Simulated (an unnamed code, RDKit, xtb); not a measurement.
**C6H8Cl+: which of the isomers drawn lies lowest?**

A sample of isomers of C6H8Cl+ (charge +1) is drawn. Aim: find which of them has the lowest free energy at 298.15 K, then its properties. The sample is small against all isomers, and the most stable one of this formula need not be in it.

The funnel: GFN2-xTB relaxations, single points with a density functional, relaxations at B3LYP/def2-SVP, harmonic vibrations (at GFN2-xTB), and a last energy at a higher level. All values are calculated.

1 further run of the same task is left out (set aside as unsound or not needed).

### 1 Drawing up candidates

Isomers were taken from a list of plausible structures; this is a sample, not all of them. That gives 10 candidates.

| label | SMILES | spin |
| --- | --- | --- |
| c011 | ClC1=CC[CH+]CC1 | singlet |
| c349 | C[C+]1C=C(Cl)CC1 | singlet |
| c367 | C[C+](C)C#CCCl | singlet |
| c473 | C[C@@H]1C=C(Cl)[CH+]C1 | singlet |
| c503 | ClC[C@@H]1C=C[CH+]C1 | singlet |
| c517 | ClCCC[c+]1cc1 | singlet |
| c641 | CCC[c+]1cc1Cl | singlet |
| c793 | C#C[C+](CC)CCl | singlet |
| c883 | C#C[C+](C)CCCl | singlet |
| c980 | ClC1=C[CH+]CCC1 | singlet |

Candidates are built by distance geometry, with a force field where one applies, in up to four conformers (letters a to d).

### 2 First filter: tight binding

All 22 starts are relaxed the same way. One of them, c473a (taken from a list of plausible isomers, embedded by distance geometry and MMFF94), in full:

The input, start.xyz:

```xyz
15
c473a
C     -1.066232    -0.454953    -0.350269
C     -0.485771     0.881948    -0.090463
C     -0.182483     1.673452    -1.350802
C      1.054105     2.010520    -1.489964
C      1.847788     1.541218    -0.357071
C      0.913385     0.804968     0.599478
Cl     1.813008     2.850802    -2.749519
H     -2.037774    -0.368783    -0.881427
H     -0.399123    -1.116626    -0.977670
H     -1.230192    -0.993830     0.593788
H     -1.153236     1.520012     0.533338
H     -0.959467     1.903165    -2.086643
H      2.873263     1.674212    -0.189240
H      1.259242    -0.178144     0.747968
H      0.900421     1.345324     1.541645
```

Run with:

```sh
$ xtb start.xyz --gfn 2 --opt --chrg 1
```

The program printed, cut to the lines that bear on the results:

```text
* xtb version 6.7.1
[...]
          :  # basis functions                  42          :
[...]
          :  # electrons                        38          :
[...]
          :  Hamiltonian                  GFN2-xTB          :
[...]
          :  net charge                          1          :
          :  unpaired electrons                  0          :
[...]
   *** convergence criteria satisfied after 15 iterations ***
[...]
   *** GEOMETRY OPTIMIZATION CONVERGED AFTER 11 ITERATIONS ***
[...]
   *** convergence criteria satisfied after 3 iterations ***
[...]
         ::                     SUMMARY                     ::
         :::::::::::::::::::::::::::::::::::::::::::::::::::::
         :: total energy             -20.987216303214 Eh    ::
         :: gradient norm              0.000408288419 Eh/a0 ::
         :: HOMO-LUMO gap              1.213057063013 eV    ::
         ::.................................................::
         :: SCC energy               -21.265410388296 Eh    ::
         :: -> isotropic ES            0.100881455141 Eh    ::
         :: -> anisotropic ES         -0.022621474131 Eh    ::
         :: -> anisotropic XC          0.009798295307 Eh    ::
         :: -> dispersion             -0.009471784939 Eh    ::
         :: repulsion energy           0.278194085082 Eh    ::
         :: add. restraining           0.000000000000 Eh    ::
         :: total charge               1.000000000012 e     ::
         :::::::::::::::::::::::::::::::::::::::::::::::::::::
[...]
        19        2.0000           -0.5826253             -15.8540 (HOMO)
        20                         -0.5380463             -14.6410 (LUMO)
[...]
     #   Z          covCN         q      C6AA      α(0)
     1   6          3.752    -0.124    22.937     6.830
     2   6          3.902    -0.014    20.772     6.478
     3   6          3.018     0.032    27.269     8.566
     4   6          2.911     0.122    25.322     8.252
     5   6          3.012     0.037    27.163     8.549
     6   6          3.862    -0.087    22.108     6.687
     7  17          0.932    -0.036   100.285    15.321
     8   1          0.925     0.095     1.831     2.116
     9   1          0.925     0.086     1.918     2.166
    10   1          0.925     0.095     1.831     2.116
    11   1          0.923     0.167     1.283     1.771
    12   1          0.926     0.142     1.443     1.879
    13   1          0.926     0.143     1.441     1.877
    14   1          0.924     0.179     1.213     1.722
[...]
     #   Z sym  total        # sym  WBO       # sym  WBO       # sym  WBO
 ---------------------------------------------------------------------------
     1   6      3.961 --     9      0.979     8      0.978    10      0.977
                             2      0.932
     2   6      3.988 --     3      1.135     6      0.996     1      0.932
                            11      0.845
     3   6      3.918 --     4      1.401     2      1.135    12      0.953
                             5      0.135
     4   6      3.951 --     3      1.401     5      1.398     7      1.080
     5   6      3.921 --     4      1.398     6      1.160    13      0.953
                             3      0.135
     6   6      3.990 --     5      1.160     2      0.996    15      0.876
                            14      0.859
     7  17      1.259 --     4      1.080
     8   1      0.991 --     1      0.978
[...]
molecular dipole:
                 x           y           z       tot (Debye)
 q only:        0.584       1.762      -0.199
   full:        0.894       2.204      -0.659       6.274
molecular quadrupole (traceless):
[...]
          | TOTAL ENERGY              -20.987216303214 Eh   |
          | GRADIENT NORM               0.000408288419 Eh/α |
          | HOMO-LUMO GAP               1.213057063013 eV   |
           -------------------------------------------------
[...]
```

### 3 What the search left

22 of the 22 relaxations converged; 2 ended on a minimum already found. 20 distinct structures remain:

| label | start | SMILES after | spin | energy (kcal/mol) |
| --- | --- | --- | --- | --- |
| c349a | drawn | C[C+]1C=C(Cl)CC1 | singlet | 0.0 |
| c980a | drawn | ClC1=C[CH+]CCC1 | singlet | 11.4 |
| c473a | drawn | C[C@@H]1C=C(Cl)[CH+]C1 | singlet | 23.9 |
| c503c | drawn | ClC[C@@H]1C=C[CH+]C1 | singlet | 28.2 |
| c503a | drawn | ClC[C@@H]1C=C[CH+]C1 | singlet | 29.1 |
| c503b | drawn | ClC[C@@H]1C=C[CH+]C1 | singlet | 29.7 |
| c011a | drawn | ClC1=CC[CH+]CC1 | singlet | 32.8 |
| c367a | drawn | C[C+](C)C#CCCl | singlet | 47.9 |
| c641c | drawn | CCC[c+]1cc1Cl | singlet | 58.6 |
| c883b | drawn | C#C[C+](C)CCCl | singlet | 58.6 |
| c641a | drawn | CCC[c+]1cc1Cl | singlet | 58.8 |
| c641d | drawn | CCC[c+]1cc1Cl | singlet | 59.4 |
| c641b | drawn | CCC[c+]1cc1Cl | singlet | 59.5 |
| c883c | drawn | C#C[C+](C)CCCl | singlet | 62.1 |
| c793c | drawn | C#C[C+](CC)CCl | singlet | 63.7 |
| c883a | drawn | C#C[C+](C)CCCl | singlet | 64.1 |
| c793a | drawn | [CH][C][C]([CH2][CH3])[CH2][Cl] ‡ | singlet | 64.2 |
| c517b | drawn | ClCCC[c+]1cc1 | singlet | 66.2 |
| c517a | drawn | ClCCC[c+]1cc1 | singlet | 67.0 |
| c517c | drawn | ClCCC[c+]1cc1 | singlet | 71.9 |

‡ marks the bonded skeleton alone, with all bonds drawn single: no Lewis structure was assigned that passes a check against the bond lengths.

### 4 Screening with a density functional

A choice of the minima (the low ones first, few conformers of a pattern, up to a cap) and the lowest that fell apart get a single point at r2SCAN-D4/def2-SVP on the tight-binding geometry, and one at HF/STO-3G for comparison. The lowest singlets are also tried as triplets at the same geometry (label ending in t). Within 30 kcal/mol but not screened, among others: c503b. The first, c349a:

The input, input.yaml:

```yaml
crystal:
  periodic: [false, false, false]
  atoms:
    - {symbol: C, position_ang: [-1.146873, -0.937091, 2.037586]}
    - {symbol: C, position_ang: [-0.124799, -1.250670, 1.044067]}
    - {symbol: C, position_ang: [0.735332, -2.333792, 1.073114]}
    - {symbol: C, position_ang: [1.571349, -2.308456, -0.036340]}
    - {symbol: C, position_ang: [1.274536, -1.134595, -0.889744]}
    - {symbol: C, position_ang: [0.132322, -0.426684, -0.159566]}
    - {symbol: Cl, position_ang: [2.751147, -3.421009, -0.390281]}
    - {symbol: H, position_ang: [-0.972724, 0.054503, 2.461138]}
    - {symbol: H, position_ang: [-1.176564, -1.668992, 2.839421]}
    - {symbol: H, position_ang: [-2.129937, -0.878290, 1.565771]}
    - {symbol: H, position_ang: [0.756689, -3.087023, 1.840212]}
    - {symbol: H, position_ang: [1.001340, -1.445497, -1.901534]}
    - {symbol: H, position_ang: [2.158450, -0.501963, -1.005723]}
    - {symbol: H, position_ang: [-0.767165, -0.345938, -0.775398]}
    - {symbol: H, position_ang: [0.389239, 0.598712, 0.118013]}
basis:
  gaussian:
    orbitals: def2-SVP
total_charge: 1
hamiltonian:
  xc: {name: r2SCAN}
  dispersion: d4
scf:
  lower_state_search: "off"
```

Run with:

```sh
$ dft run input.yaml --threads 4 --pin off --max-ram 7830MiB --events-out events.jsonl --progress --plain --runs-dir runs
```

The program printed, cut to the lines that bear on the results:

```text
Warning: RAYON_NUM_THREADS=4 ignored (pool sized by the plan → 4); use --threads N
Functional definition: r2SCAN
  name "r2SCAN"
[...]
1607 factors; their error is unknown
[...]
mean field -18854.47954853 eV, -692.8893433834 hartree, gradient 1.9e-6 eV, S^2 0.000000; 0 other end points of the search recorded, 0 dependent functions left out
reference -18854.47955815 eV, -692.8893437367 hartree; 30, 30 occupied and 112, 112 virtual orbitals, 1607 factors
Total energy: -18854.57012641 eV, -692.8926720589 hartree
Checks for a lower state left out: stability, starts, cluster_reference, orbital_swaps, neighbouring_geometries, increment
```

Run time: 2.1 s. Hardware: 4 threads of Arm Neoverse V1, shared host; peak memory 0.19 GiB.

Relative energies in kcal/mol, each column from its lowest structure that stays in one piece:

| label | SMILES | spin | GFN2-xTB | HF/STO-3G | r2SCAN-D4/def2-SVP |
| --- | --- | --- | --- | --- | --- |
| c349a | C[C+]1C=C(Cl)CC1 | singlet | 0.0 | 0.0 | 0.0 |
| c980a | ClC1=C[CH+]CCC1 | singlet | 11.4 | 10.1 | 9.9 |
| c503c | ClC[C@@H]1C=C[CH+]C1 | singlet | 28.2 | 13.2 | 22.4 |
| c473a | C[C@@H]1C=C(Cl)[CH+]C1 | singlet | 23.9 | 18.0 | 23.3 |
| c503a | ClC[C@@H]1C=C[CH+]C1 | singlet | 29.1 | 15.4 | 24.3 |
| c980at | ClC1=C[CH+]CCC1 | triplet | – | – | 67.9 |
| c349at | C[C+]1C=C(Cl)CC1 | triplet | – | – | 68.8 |
| c503ct | ClC[C@@H]1C=C[CH+]C1 | triplet | – | – | 82.1 |

### 5 Relaxing the best candidates

3 candidates are relaxed at B3LYP/def2-SVP (chosen among the lowest in one piece). The first, c349a:

input.yaml, as its differences from that of step 4:

```diff
@@ -23,5 +23,6 @@
 hamiltonian:
-  xc: {name: r2SCAN}
-  dispersion: d4
+  xc: {name: B3LYP}
 scf:
   lower_state_search: "off"
+relax:
+  f_tol: 0.006
```

Run with:

```sh
$ dft run input.yaml --threads 4 --pin off --max-ram 7830MiB --events-out events.jsonl --progress --plain --runs-dir runs
```

The program printed, cut to the lines that bear on the results:

```text
Warning: RAYON_NUM_THREADS=4 ignored (pool sized by the plan → 4); use --threads N
[...]
Functional definition: B3LYP
  name "B3LYP"
[...]
1619 factors; integrals over basis functions are off by at most 2.6e-4 eV
[...]
mean field -18859.54017235 eV, -693.0753178785 hartree, gradient 6.4e-6 eV, S^2 0.000000; 0 other end points of the search recorded, 0 dependent functions left out
[...]
reference -18859.54046462 eV, -693.0753286190 hartree; 30, 30 occupied and 112, 112 virtual orbitals, 1619 factors
relax step   1: F+E_penalty+E_count = -18859.54017235 eV  Δ(F+E_penalty+E_count) = +0.000e0 eV  max|allowed force component| = 4.253e-1 eV/Å  Δτ_max = 0.0000 Å  (17 SCF iters, accepted)
[...]
relax step   4: F+E_penalty+E_count = -18859.59198233 eV  Δ(F+E_penalty+E_count) = -1.971e-4 eV  max|allowed force component| = 1.666e-2 eV/Å  Δτ_max = 0.0021 Å  (14 SCF iters, accepted)
[...]
Atom 6 at     2.759900    -3.425647    -0.395860 Å, force    -0.003884     0.001553     0.001071 eV/Å
Atom 7 at    -0.973920     0.070824     2.465764 Å, force     0.000169    -0.000266    -0.000279 eV/Å
Atom 8 at    -1.200013    -1.667048     2.868151 Å, force    -0.000238     0.000217    -0.000059 eV/Å
Atom 9 at    -2.145711    -0.873469     1.560237 Å, force     0.000322    -0.000147    -0.000040 eV/Å
Atom 10 at     0.772637    -3.120018     1.854511 Å, force     0.000911    -0.000578    -0.001425 eV/Å
Atom 11 at     1.017174    -1.456633    -1.927417 Å, force    -0.000182     0.000637    -0.000191 eV/Å
Atom 12 at     2.185988    -0.503755    -1.022928 Å, force    -0.000144    -0.000418     0.000163 eV/Å
Atom 13 at    -0.786943    -0.335883    -0.773932 Å, force     0.000248    -0.000066     0.000090 eV/Å
Atom 14 at     0.379233     0.616320     0.127300 Å, force     0.000147    -0.000476     0.000324 eV/Å
Dipole moment:    -0.447529     0.441552     0.114556 e Å
Checks for a lower state left out: stability, starts, cluster_reference, orbital_swaps, neighbouring_geometries, increment
```

Run time: 11 s. Hardware: 4 threads of Arm Neoverse V1, shared host; peak memory 0.37 GiB.

Energy change by step (eV): 0.0000, -0.0462, -0.0516, -0.0518, -0.0518.

After the run. Bond lengths: C1–C2 1.475 Å, C2–C3 1.395 Å, C3–C4 1.396 Å, C4–C5 1.490 Å, C2–C6 1.496 Å, C5–C6 1.536 Å, C4–Cl7 1.676 Å, C1–H8 1.106 Å, C1–H9 1.097 Å, C1–H10 1.106 Å, C3–H11 1.090 Å, C5–H12 1.105 Å, C5–H13 1.105 Å, C6–H14 1.105 Å, C6–H15 1.105 Å. Some angles: C1–C2–C3 125.9°, C1–C2–C6 123.5°, C3–C2–C6 110.7°, C2–C3–C4 108.6°, C3–C4–C5 112.4°, C3–C4–Cl7 124.7°, C5–C4–Cl7 123.0°, C4–C5–C6 103.2°, C2–C6–C5 105.2°, C2–C1–H8 109.7°.

### 6 After refinement

| label | spin | r2SCAN-D4/def2-SVP (kcal/mol) | B3LYP/def2-SVP, relaxed (kcal/mol) | time |
| --- | --- | --- | --- | --- |
| c349a | singlet | 0.0 | 0.0 | 11 s |
| c980a | singlet | 9.9 | 9.1 | 18 s |
| c503c | singlet | 22.4 | 21.0 | 29 s |

c349a: Bond lengths: C1–C2 1.475 Å, C2–C3 1.395 Å, C3–C4 1.396 Å, C4–C5 1.490 Å, C2–C6 1.496 Å, C5–C6 1.536 Å, C4–Cl7 1.676 Å, C1–H8 1.106 Å, C1–H9 1.097 Å, C1–H10 1.106 Å, C3–H11 1.090 Å, C5–H12 1.105 Å, C5–H13 1.105 Å, C6–H14 1.105 Å, C6–H15 1.105 Å. Some angles: C1–C2–C3 125.9°, C1–C2–C6 123.5°, C3–C2–C6 110.7°, C2–C3–C4 108.6°, C3–C4–C5 112.4°, C3–C4–Cl7 124.7°, C5–C4–Cl7 123.0°, C4–C5–C6 103.2°, C2–C6–C5 105.2°, C2–C1–H8 109.7°.

c980a: Bond lengths: C1–C2 1.406 Å, C2–C3 1.381 Å, C3–C4 1.478 Å, C4–C5 1.532 Å, C1–C6 1.489 Å, C5–C6 1.534 Å, C1–Cl7 1.682 Å, C2–H8 1.092 Å, C3–H9 1.097 Å, C4–H10 1.115 Å, C4–H11 1.104 Å, C5–H12 1.102 Å, C5–H13 1.099 Å, C6–H14 1.101 Å, C6–H15 1.112 Å. Some angles: C1–C2–C3 118.9°, C2–C1–C6 122.6°, C2–C1–Cl7 118.9°, C6–C1–Cl7 118.4°, C2–C3–C4 123.8°, C3–C4–C5 113.2°, C4–C5–C6 111.9°, C1–C6–C5 112.3°, C1–C2–H8 119.8°, C3–C2–H8 121.2°.

c503c: Bond lengths: C1–C2 1.535 Å, C2–C3 1.485 Å, C3–C4 1.390 Å, C4–C5 1.395 Å, C2–C6 1.542 Å, C5–C6 1.470 Å, C1–Cl7 1.799 Å, C1–H8 1.098 Å, C1–H9 1.098 Å, C2–H10 1.114 Å, C3–H11 1.096 Å, C4–H12 1.091 Å, C5–H13 1.096 Å, C6–H14 1.106 Å, C6–H15 1.112 Å. Some angles: C1–C2–C3 114.6°, C1–C2–C6 117.3°, C3–C2–C6 103.0°, C2–C1–Cl7 110.5°, C2–C3–C4 112.4°, C3–C4–C5 107.7°, C4–C5–C6 112.1°, C2–C6–C5 104.4°, C1–C2–H10 106.4°, C3–C2–H10 105.8°.

### 7 Vibrations and thermal terms

The lowest few in one piece go on as finalists. In this search the thermal terms come from GFN2-xTB at its own nearest minimum. The first, c349a:

The input, start.xyz:

```xyz
15
c349a
C     -1.156433    -0.937479     2.049962
C     -0.123013    -1.255951     1.046549
C      0.741405    -2.350419     1.082588
C      1.568889    -2.302137    -0.040146
C      1.279934    -1.125305    -0.906681
C      0.133216    -0.420184    -0.167363
Cl     2.759900    -3.425647    -0.395860
H     -0.973920     0.070824     2.465764
H     -1.200013    -1.667048     2.868151
H     -2.145711    -0.873469     1.560237
H      0.772637    -3.120018     1.854511
H      1.017174    -1.456633    -1.927417
H      2.185988    -0.503755    -1.022928
H     -0.786943    -0.335883    -0.773932
H      0.379233     0.616320     0.127300
```

Run with:

```sh
$ xtb start.xyz --gfn 2 --ohess tight --chrg 1
```

The program printed, cut to the lines that bear on the results:

```text
* xtb version 6.7.1
[...]
          :  # basis functions                  42          :
[...]
          :  # electrons                        38          :
[...]
          :  Hamiltonian                  GFN2-xTB          :
[...]
          :  net charge                          1          :
          :  unpaired electrons                  0          :
[...]
   *** convergence criteria satisfied after 14 iterations ***
[...]
   *** GEOMETRY OPTIMIZATION CONVERGED AFTER 6 ITERATIONS ***
[...]
   *** convergence criteria satisfied after 3 iterations ***
[...]
         ::                     SUMMARY                     ::
         :::::::::::::::::::::::::::::::::::::::::::::::::::::
         :: total energy             -21.025336845610 Eh    ::
         :: gradient norm              0.000108364581 Eh/a0 ::
         :: HOMO-LUMO gap              2.655856086329 eV    ::
         ::.................................................::
         :: SCC energy               -21.311210278872 Eh    ::
         :: -> isotropic ES            0.093439296196 Eh    ::
         :: -> anisotropic ES         -0.020792253892 Eh    ::
         :: -> anisotropic XC          0.008565312779 Eh    ::
         :: -> dispersion             -0.009476803767 Eh    ::
         :: repulsion energy           0.285873433263 Eh    ::
         :: add. restraining           0.000000000000 Eh    ::
         :: total charge               1.000000000000 e     ::
         :::::::::::::::::::::::::::::::::::::::::::::::::::::
[...]
        19        2.0000           -0.6007654             -16.3477 (HOMO)
        20                         -0.5031650             -13.6918 (LUMO)
[...]
molecular dipole:
                 x           y           z       tot (Debye)
 q only:        0.702      -2.304       0.698
   full:        1.168      -2.739       0.554       7.699
molecular quadrupole (traceless):
[...]
          | TOTAL ENERGY              -21.025336845692 Eh   |
          | TOTAL ENTHALPY            -20.898838853269 Eh   |
          | TOTAL FREE ENERGY         -20.937492076883 Eh   |
          | GRADIENT NORM               0.000108375855 Eh/α |
[...]
```

### 8 Zero-point energy and free-energy terms

As xtb prints them, at 298.15 K, with its own treatment of low modes:

| label | SMILES | spin | lowest mode (cm⁻¹) | zero-point (kcal/mol) | G − E (kcal/mol) |
| --- | --- | --- | --- | --- | --- |
| c349a | C[C+]1C=C(Cl)CC1 | singlet | 75i | 74.7 | 55.1 |
| c980a | ClC1=C[CH+]CCC1 | singlet | 86 | 75.7 | 56.1 |
| c503c | ClC[C@@H]1C=C[CH+]C1 | singlet | 52 | 73.9 | 53.7 |

c349a keeps an imaginary mode, so the thermal terms were not taken at a true minimum.

### 9 The final energy

Single points at CCSD(T)/def2-SVP + MP2/def2-TZVPP - MP2/def2-SVP on the refined geometries decide the order.

c349a, CCSD(T)/def2-SVP:

The input, input.yaml:

```yaml
crystal:
  periodic: [false, false, false]
  atoms:
    - {symbol: C, position_ang: [-1.156433, -0.937479, 2.049962]}
    - {symbol: C, position_ang: [-0.123013, -1.255951, 1.046549]}
    - {symbol: C, position_ang: [0.741405, -2.350419, 1.082588]}
    - {symbol: C, position_ang: [1.568889, -2.302137, -0.040146]}
    - {symbol: C, position_ang: [1.279934, -1.125305, -0.906681]}
    - {symbol: C, position_ang: [0.133216, -0.420184, -0.167363]}
    - {symbol: Cl, position_ang: [2.759900, -3.425647, -0.395860]}
    - {symbol: H, position_ang: [-0.973920, 0.070824, 2.465764]}
    - {symbol: H, position_ang: [-1.200013, -1.667048, 2.868151]}
    - {symbol: H, position_ang: [-2.145711, -0.873469, 1.560237]}
    - {symbol: H, position_ang: [0.772637, -3.120018, 1.854511]}
    - {symbol: H, position_ang: [1.017174, -1.456633, -1.927417]}
    - {symbol: H, position_ang: [2.185988, -0.503755, -1.022928]}
    - {symbol: H, position_ang: [-0.786943, -0.335883, -0.773932]}
    - {symbol: H, position_ang: [0.379233, 0.616320, 0.127300]}
basis:
  gaussian:
    orbitals: def2-SVP
total_charge: 1
correlation:
  method: ccsd_t
  frozen_orbitals: {Cl: 5, H: 0, C: 1}
```

Run with:

```sh
$ dft run input.yaml --threads 4 --pin off --max-ram 7830MiB --events-out events.jsonl --progress --plain --runs-dir runs
```

The program printed, cut to the lines that bear on the results:

```text
Warning: RAYON_NUM_THREADS=4 ignored (pool sized by the plan → 4); use --threads N
Functional definition: HF
  name "HF"
[...]
1453 factors; integrals over basis functions are off by at most 1.5e-3 eV
[...]
mean field -18797.41893151 eV, -690.7924043847 hartree, gradient 2.1e-6 eV, S^2 0.000000; 0 other end points of the search recorded, 0 dependent functions left out
11 core orbitals not correlated: weight in the atoms' cores, before any rotation towards them, 1.000 or more for the frozen orbitals, at most 0.000 for the correlated occupied ones
reference -18797.41893151 eV, -690.7924043847 hartree; 19, 19 occupied and 112, 112 virtual orbitals, 1453 factors
second order -25.12642551 eV of doubles, -0.00000000 eV of singles
cycle   1  -26.04244668 eV  change   -9.2e-1 eV  update   1.3e-1
[...]
cycle  10  -26.88717080 eV  change    8.9e-6 eV  update   4.3e-5
perturbative correction -1.03043564 eV, -0.0378678114 hartree
Total energy: -18825.33653795 eV, -691.8183574984 hartree
```

It took 26 s on 4 threads of Arm Neoverse V1, shared host; peak memory 1.2 GiB.

(Part 1 of 2 ends here.)
